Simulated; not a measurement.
# Sc3AlN: lattice vibrations and screening

Aim: for Sc3AlN, find the equilibrium cell, compute its response, tighten the relaxation for response calculations, get the zone-centre modes and read the electric field gradients at the nuclei.

Program: an electronic-structure code. Level of theory: DFT PBE, scalar-relativistic, plane waves, PAW. These are calculated values, not measurements.

1 further run of the same task is left out (set aside as unsound or not needed).

## (1) The system as given

It takes space group Pm-3m (No. 221, cubic). The conventional cell has a = 4.345 Å, b = 4.345 Å, c = 4.345 Å, α = 90.00°, β = 90.00°, γ = 90.00°. Around Sc (site symmetry 4/mmm) lie 2 N at 2.17 Å. Al (site symmetry m-3m) has 12 Sc at 3.07 Å as nearest neighbours. Around N (site symmetry m-3m) lie 6 Sc at 2.17 Å.

As a file:

```cif
data_structure
_symmetry_space_group_name_H-M 'Pm-3m'
_symmetry_Int_Tables_number 221
_cell_length_a 4.3448
_cell_length_b 4.3448
_cell_length_c 4.3448
_cell_angle_alpha 90.000
_cell_angle_beta 90.000
_cell_angle_gamma 90.000
_cell_volume 82.02
loop_
_atom_site_label
_atom_site_type_symbol
_atom_site_symmetry_multiplicity
_atom_site_Wyckoff_symbol
_atom_site_fract_x
_atom_site_fract_y
_atom_site_fract_z
_atom_site_occupancy
Sc1 Sc 3 c 0.50000 0.50000 0.00000 1
Al1 Al 1 a 0.00000 0.00000 0.00000 1
N1 N 1 b 0.50000 0.50000 0.50000 1
```

This is a trial structure built by rule; it need not be a known or stable form of this composition.

## (2) A first look at the start

input.yaml

```yaml
crystal:
  lattice:
    - [4.3448393361, 0.0, 0.0]
    - [0.0, 4.3448393361, 0.0]
    - [0.0, 0.0, 4.3448393361]
  atoms:
    - { symbol: Sc, position: [0.5, 0.5, 0.0] }
    - { symbol: Sc, position: [0.0, 0.5, 0.5] }
    - { symbol: Sc, position: [0.5, 0.0, 0.5] }
    - { symbol: Al, position: [0.0, 0.0, 0.0] }
    - { symbol: "N", position: [0.5, 0.5, 0.5] }
basis:
  ecutwfc: 420
kpoints:
  mp_grid: { grid: [4, 4, 4] }
hamiltonian:
  xc: pbe
scf:
  occupations: { method: gaussian, width: 0.1 }
output:
  forces: true
  stress: true
  eigenvalues: true
```

Started as:

```sh
$ dft run input.yaml --threads 2 --pin off --max-ram 7168MiB --backend cpu --events-out ev --progress --plain --runs-dir out
```

What it wrote (excerpt; [...] marks lines left out):

```text
Warning: RAYON_NUM_THREADS=2 ignored (pool sized by the plan → 2); use --threads N
[...]
Pseudopotentials: kind: paw
Pseudopotential: Sc, paw, valence charge 11, recommended cutoff 420 eV (normal), Sc.paw
Pseudopotential: Al, paw, valence charge 3, recommended cutoff 420 eV (normal), Al.paw
Pseudopotential: N, paw, valence charge 5, recommended cutoff 420 eV (normal), N.paw
Functional definition: PBE
[...]
Crystal: 5 atoms, lattice volume = 82.020 Å³
Basis set: ecut = 420 eV, 1575 PW (Γ), exchange–correlation on 60×60×60 points (8 copies of the dense FFT grid, shifted against one another)
Bands: 26, of which v1, the nominal top of the filled ones, is band 21 counted from 1 (20 counted from 0)
Symmetry: 48 space group operations
[...]
SCF converged after 6 iterations
Free energy (F): -7334.269956 eV
[...]
E sigma→0 (E₀):  -7334.260560 eV
Entropy (-TS):   -0.018793 eV (-3.759 meV/atom)
Fermi energy:    11.113041 eV
[...]
--- Forces (eV/Å), atoms counted from 1 ---
  atom   1  Sc     0.00000000     0.00000000     0.00000000
  atom   2  Sc     0.00000000     0.00000000     0.00000000
  atom   3  Sc    -0.00000000    -0.00000000     0.00000000
  atom   4  Al    -0.00000000     0.00000000     0.00000000
  atom   5  N      0.00000000    -0.00000000     0.00000000
[...]
--- Stress (GPa, compression-positive) ---
        5.807795      -0.000000      -0.000000
       -0.000000       5.807795       0.000000
        0.000000       0.000000       5.807795
  P = ⅓ Tr σ = 5.8078 GPa (58.078 kbar)
--- Band table (eV; the first three rows and the last of 10) ---
[... band rows left out ...]
[...]
```


From the probe: pressure 5.8 GPa, largest force 0.00 eV/Å, gap on this mesh none (metal). The gap decides the next run's mesh: 8×8×8 points.

[end of part 1 of 4]

Run times: 8 timed runs behind this took 0.88 to 76 s of wall time each (median 4.9 s), on 2 threads of Arm Neoverse V2. Of these: PBE single point (2 runs, 5 atoms), 0.88 to 3.2 s each; PBE cell relaxation (2 runs, 5 atoms), 10 to 17 s each; PBE phonon run, 76 s. Each time covers all that its run computed. The hosts were shared, and the program was a development build.
